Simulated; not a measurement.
A first try at a single point in a Gaussian basis of CH₈N₂OSi₂, SMILES NC(=O)[SiH2]N[SiH3], using the program's Python interface.

The script reads `ch8n2osi2.xyz`:
```text
14

N     2.80010   -0.87550    0.61060
C     1.89060    0.18750    0.33440
O     2.23060    1.37960    0.55270
Si    0.23420   -0.16690   -0.39130
N    -0.97440    0.95680    0.30450
Si   -2.56330    0.54600   -0.41150
H     2.53480   -1.86720    0.41970
H     3.74350   -0.67140    1.00880
H    -0.14330   -1.55560   -0.08510
H     0.29980    0.01470   -1.84940
H    -1.03770    0.73970    1.32410
H    -2.90130   -0.85390   -0.11050
H    -3.59510    1.42270    0.16160
H    -2.51840    0.74370   -1.86850
```

The script, `ch8n2osi2.py`:
```python
# -*- coding: utf-8 -*-
'''Single point of CH8N2OSi2 in a Gaussian basis.'''

import dft as az

BASIS = 'cc-pVDZ'
XC = 'CAM-B3LYP'

molecule = az.Crystal.molecule_from_extxyz('ch8n2osi2.xyz')

job = molecule.calculation().basis(gaussian=BASIS).functional(XC)
out = job.run(cores=2)
summary = out.report

print(f'E = {summary["free_energy_ev"]:.6f} eV = {summary["free_energy_ev"] / 27.211386246:.7f} Ha')
print('converged:', summary['converged'], ' doubts:', summary['published_state_doubts'] or 'none')
```

Output of `python ch8n2osi2.py`:
```text
Traceback (most recent call last):
  File "ch8n2osi2.py", line 12, in <module>
    out = job.run(cores=2)
TypeError: Calculation.run() got an unexpected keyword argument 'cores'
```

Find the fault and give the corrected script.

The fault: run() has no such keyword. The change:

```diff
--- before
+++ after
@@ -11,3 +11,3 @@
 job = molecule.calculation().basis(gaussian=BASIS).functional(XC)
-out = job.run(cores=2)
+out = job.run()
 summary = out.report
```

With that change:

```console
$ python ch8n2osi2.py
E = -21947.689548 eV = -806.5627142 Ha
converged: True  doubts: none
```

Reading the output:
- Total energies depend on the basis set; only differences at equal settings carry meaning.
- The geometry is a force-field or estimated start, not a minimum of this method, and the basis set is short of its limit.
- Timing: 8.1 s on 1 thread of Arm Neoverse V1 (shared host), peak memory 0.42 GiB.

(A comment or docstring line of the script was reworded after the run, the code is as it ran; lines on the test bed's own set-up are left out of the output.)
